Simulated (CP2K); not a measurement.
# CH3AlF2 (SMILES [CH3][Al]([F])[F]) at PBE0/TZV2P-MOLOPT-PBE0-GTH (core potential)

What is the energy change on altering one bond length of CH3AlF2 at PBE0/TZV2P-MOLOPT-PBE0-GTH (core potential)? 

Program for the calculation: CP2K 2026.2.

**1. The system as given**

CH3AlF2: 7 atoms, total charge 0, spin state singlet. SMILES: `[CH3][Al]([F])[F]`. The coordinates come from a PBE0-D4/def2-TZVP relaxation.

Bond lengths: C1–Al2 1.926 Å, Al2–F3 1.644 Å, Al2–F4 1.644 Å, C1–H5 1.091 Å, C1–H6 1.093 Å, C1–H7 1.093 Å. Angles: C1–Al2–F3 121.5°, C1–Al2–F4 122.4°, F3–Al2–F4 116.1°, Al2–C1–H5 111.8°, Al2–C1–H6 110.6°, Al2–C1–H7 110.6°, H5–C1–H6 108.4°, H5–C1–H7 108.4°, H6–C1–H7 106.8°.

**2. The energy at PBE0/TZV2P-MOLOPT-PBE0-GTH (core potential)**

mol.inp reads:

```
&FORCE_EVAL
    METHOD QUICKSTEP
    &DFT
        BASIS_SET_FILE_NAME BASIS_MOLOPT_UZH
        BASIS_SET_FILE_NAME BASIS_ADMM_UZH
        POTENTIAL_FILE_NAME POTENTIAL_UZH
        # Quickstep
        &QS
            METHOD GPW
            EPS_DEFAULT 1.0E-10
        &END
        # plane-wave cutoff in Ry
        &MGRID
            CUTOFF 400
            REL_CUTOFF 50
            NGRIDS 4
        &END
        # isolated system
        &POISSON
            PERIODIC NONE
            POISSON_SOLVER MULTIPOLE
        &END
        &SCF
            SCF_GUESS ATOMIC
            EPS_SCF 1.0E-06
            MAX_SCF 150
            ADDED_MOS 10
            &DIAGONALIZATION
                ALGORITHM STANDARD
            &END
            &MIXING
                METHOD DIRECT_P_MIXING
                ALPHA 0.4
            &END
        &END
        &XC
            &XC_FUNCTIONAL
                &PBE
                    SCALE_X 0.75
                    SCALE_C 1.0
                &END
            &END
            &HF
                FRACTION 0.25
                &SCREENING
                    EPS_SCHWARZ 1.0E-09
                &END
                &MEMORY
                    MAX_MEMORY 1050
                &END
            &END
        &END
        &AUXILIARY_DENSITY_MATRIX_METHOD
            ADMM_TYPE ADMMS
            EXCH_CORRECTION_FUNC PBEX
        &END
        # extra output
        &PRINT
            &MOMENTS
                PERIODIC F
                REFERENCE COM
                MAX_MOMENT 1
            &END
            &MO ON
                ENERGIES T
                OCCUPATION_NUMBERS T
                NDIGITS 6
                &EACH
                    QS_SCF 0
                &END
                ADD_LAST NUMERIC
            &END
            &HIRSHFELD OFF
            &END
        &END
    &END
    &SUBSYS
        # box in angstrom
        &CELL
            ABC 9.6 10.7 9.3
            PERIODIC NONE
        &END
        &COORD
            C     -0.253600     0.825900    -0.238700
            Al     0.293100    -0.956200     0.245500
            F      1.513200    -1.219500     1.315500
            F     -0.423400    -2.297600    -0.378600
            H     -1.075800     0.816000    -0.956100
            H     -0.573400     1.384500     0.645100
            H      0.581100     1.378900    -0.678200
        &END
        &TOPOLOGY
            &CENTER_COORDINATES
            &END
        &END
        &KIND C
            BASIS_SET ORB TZV2P-MOLOPT-PBE0-GTH-q4
            BASIS_SET AUX_FIT admm-tzp-q4
            POTENTIAL GTH-PBE0-q4
        &END
        &KIND Al
            BASIS_SET ORB TZV2P-MOLOPT-PBE0-GTH-q3
            BASIS_SET AUX_FIT admm-tzp-q3
            POTENTIAL GTH-PBE0-q3
        &END
        &KIND F
            BASIS_SET ORB TZV2P-MOLOPT-PBE0-GTH-q7
            BASIS_SET AUX_FIT admm-tzp-q7
            POTENTIAL GTH-PBE0-q7
        &END
        &KIND H
            BASIS_SET ORB TZV2P-MOLOPT-PBE0-GTH-q1
            BASIS_SET AUX_FIT admm-tzp-q1
            POTENTIAL GTH-PBE0-q1
        &END
    &END
&END

&GLOBAL
    PROJECT_NAME mol
    RUN_TYPE ENERGY
    PRINT_LEVEL MEDIUM
&END
```

Command:

```
$ OMP_NUM_THREADS=1 cp2k.psmp mol.inp > mol.out
```

What it wrote:

```text
CP2K| version string:                                       CP2K version 2026.2
[...]
 GLOBAL| Method name                                                        CP2K
[...]
 GLOBAL| Run type                                                         ENERGY
[...]
 DFT| Spin restricted Kohn-Sham (RKS) calculation                            RKS
 DFT| Multiplicity                                                             1
[...]
 DFT| Charge                                                                   0
[...]
 FUNCTIONAL| PBE:
 QS| Method:                                                                 GPW
[...]
 QS| Density cutoff [a.u.]:                                                200.0
[...]
 QS| Relative density cutoff [a.u.]:                                        25.0
[...]
                             - Atoms:                                          7
[...]
                             - Spherical basis functions:                    158
[...]
 Number of electrons:                                                         24
[...]
     1 P_Mix/Diag. 0.40E+00    2.8     3.50636615       -55.7475723853 -5.57E+01
[...]
    15 DIIS/Diag.  0.36E-05    1.5     0.00000097       -58.0817853911 -1.18E-10
  *** SCF run converged in    15 steps ***
[...]
  Overlap energy of the core charge distribution:               0.00000100077632
  Self energy of the core charge distribution:               -154.18101132400602
  Core Hamiltonian energy:                                     43.30166290809883
  Hartree energy:                                              65.77145766679106
  Exchange-correlation energy:                                 -9.96215589178821
  Hartree-Fock Exchange energy:                                -3.01173975094598
  Total energy:                                               -58.08178539107401
[...]
                     Mulliken Population Analysis
 #  Atom  Element  Kind  Atomic population                           Net charge
       1     C        1          4.387338                             -0.387338
       2     Al       2          1.855855                              1.144145
       3     F        3          7.490735                             -0.490735
       4     F        3          7.490273                             -0.490273
       5     H        4          0.923370                              0.076630
       6     H        4          0.926249                              0.073751
       7     H        4          0.926179                              0.073821
 # Total charge                             24.000000                 -0.000000
[...]
  Dipole moment [Debye]
    X= -0.6678917E+00 Y=  0.2148361E+01 Z= -0.5927692E+00  Total=      2.3265658
 ENERGY| Total FORCE_EVAL ( QS ) energy [hartree]            -58.081785391074007
[...]
```

Wall time 27 s (1 thread of AMD EPYC 9B45 (Zen 5), shared host); peak memory 1 GiB.

**3. The distorted shape, same level**

molecule.inp reads:

```
&FORCE_EVAL
  METHOD QS
  &DFT
    BASIS_SET_FILE_NAME BASIS_MOLOPT_UZH
    BASIS_SET_FILE_NAME BASIS_ADMM_UZH
    POTENTIAL_FILE_NAME POTENTIAL_UZH
    &QS
      METHOD GPW
      EPS_DEFAULT 1.0E-10
    &END
    &MGRID
      CUTOFF 400
      REL_CUTOFF 50
      NGRIDS 4
    &END
    &POISSON
      PERIODIC NONE
      POISSON_SOLVER MULTIPOLE
    &END
    &SCF
      SCF_GUESS ATOMIC
      EPS_SCF 1.0E-06
      MAX_SCF 80
      ADDED_MOS 5
      &DIAGONALIZATION
        ALGORITHM STANDARD
      &END
      &MIXING
        METHOD DIRECT_P_MIXING
        ALPHA 0.4
      &END
    &END
    &XC
      &XC_FUNCTIONAL
        &PBE
          SCALE_X 0.75
          SCALE_C 1.0
        &END
      &END
      &HF
        FRACTION 0.25
        &SCREENING
          EPS_SCHWARZ 1.0E-09
        &END
        &MEMORY
          MAX_MEMORY 1050
        &END
      &END
    &END
    &AUXILIARY_DENSITY_MATRIX_METHOD
      ADMM_TYPE ADMMS
      EXCH_CORRECTION_FUNC PBEX
    &END
    &PRINT
      &MOMENTS
        PERIODIC F
        REFERENCE COM
        MAX_MOMENT 1
      &END
      &MO ON
        ENERGIES T
        OCCUPATION_NUMBERS T
        NDIGITS 6
        &EACH
          QS_SCF 0
        &END
        ADD_LAST NUMERIC
      &END
      &HIRSHFELD OFF
      &END
    &END
  &END
  &SUBSYS
    &CELL
      ABC 9.6 11.1 9.3
      PERIODIC NONE
    &END
    &COORD
      C      4.327700     6.609016     4.213290
      Al     4.874400     4.826916     4.697490
      F      6.094500     4.563616     5.767490
      F      4.157900     3.485516     4.073390
      H      3.505500     6.599116     3.495890
      H      3.752067     7.614484     5.804110
      H      5.162400     7.162016     3.773790
    &END
    &KIND C
      BASIS_SET ORB TZV2P-MOLOPT-PBE0-GTH-q4
      BASIS_SET AUX_FIT admm-tzp-q4
      POTENTIAL GTH-PBE0-q4
    &END
    &KIND Al
      BASIS_SET ORB TZV2P-MOLOPT-PBE0-GTH-q3
      BASIS_SET AUX_FIT admm-tzp-q3
      POTENTIAL GTH-PBE0-q3
    &END
    &KIND F
      BASIS_SET ORB TZV2P-MOLOPT-PBE0-GTH-q7
      BASIS_SET AUX_FIT admm-tzp-q7
      POTENTIAL GTH-PBE0-q7
    &END
    &KIND H
      BASIS_SET ORB TZV2P-MOLOPT-PBE0-GTH-q1
      BASIS_SET AUX_FIT admm-tzp-q1
      POTENTIAL GTH-PBE0-q1
    &END
  &END
&END

&GLOBAL
  PROJECT_NAME molecule
  RUN_TYPE ENERGY
  PRINT_LEVEL MEDIUM
&END
```

Command:

```
$ OMP_NUM_THREADS=1 cp2k.psmp -i molecule.inp -o molecule.out
```

What it wrote:

```text
CP2K| version string:                                       CP2K version 2026.2
[...]
 GLOBAL| Method name                                                        CP2K
[...]
 GLOBAL| Run type                                                         ENERGY
[...]
 DFT| Spin restricted Kohn-Sham (RKS) calculation                            RKS
 DFT| Multiplicity                                                             1
[...]
 DFT| Charge                                                                   0
[...]
 FUNCTIONAL| PBE:
 QS| Method:                                                                 GPW
[...]
 QS| Density cutoff [a.u.]:                                                200.0
[...]
 QS| Relative density cutoff [a.u.]:                                        25.0
[...]
                             - Atoms:                                          7
[...]
                             - Spherical basis functions:                    158
[...]
 Number of electrons:                                                         24
[...]
     1 P_Mix/Diag. 0.40E+00    2.7     3.89569960       -55.6896386067 -5.57E+01
[...]
    17 DIIS/Diag.  0.33E-06    1.6     0.00000048       -57.9522598751 -7.54E-12
  *** SCF run converged in    17 steps ***
[...]
  Overlap energy of the core charge distribution:               0.00000067747879
  Self energy of the core charge distribution:               -154.18101132400602
  Core Hamiltonian energy:                                     42.92720601370753
  Hartree energy:                                              66.09628303044309
  Exchange-correlation energy:                                 -9.83275119410598
  Hartree-Fock Exchange energy:                                -2.96198707862194
  Total energy:                                               -57.95225987510454
[...]
                     Mulliken Population Analysis
 #  Atom  Element  Kind  Atomic population                           Net charge
       1     C        1          4.414130                             -0.414130
       2     Al       2          1.869956                              1.130044
       3     F        3          7.489344                             -0.489344
       4     F        3          7.487606                             -0.487606
       5     H        4          0.904154                              0.095846
       6     H        4          0.928195                              0.071805
       7     H        4          0.906614                              0.093386
 # Total charge                             24.000000                  0.000000
[...]
  Dipole moment [Debye]
    X= -0.5025583E+00 Y=  0.1842377E+01 Z= -0.1069483E+01  Total=      2.1887694
 ENERGY| Total FORCE_EVAL ( QS ) energy [hartree]            -57.952259875104538
[...]
```

Run time: 30 s. Hardware: 1 thread of AMD EPYC 9B45 (Zen 5), shared host; peak memory 1 GiB.

**4. Outcome**

Level: PBE0/TZV2P-MOLOPT-PBE0-GTH (core potential).

| quantity | value |
| --- | --- |
| first shape: total energy | -58.08179 Eh |
| first shape: dipole moment | 2.33 D |
| first shape: HOMO energy | -9.36 eV |
| first shape: LUMO energy | -0.42 eV |
| first shape: HOMO–LUMO gap | 8.93 eV |
| distorted shape: total energy | -57.95226 Eh |
| distorted shape: dipole moment | 2.19 D |
| distorted shape: HOMO energy | -8.65 eV |
| distorted shape: LUMO energy | -2.58 eV |
| distorted shape: HOMO–LUMO gap | 6.07 eV |
| energy change with the C1–H6 bond stretched from 1.093 to 1.968 Å | 3.525 eV |

In words: With the C1–H6 bond stretched from 1.093 to 1.968 Å the energy rises by 3.52 eV (81 kcal/mol).
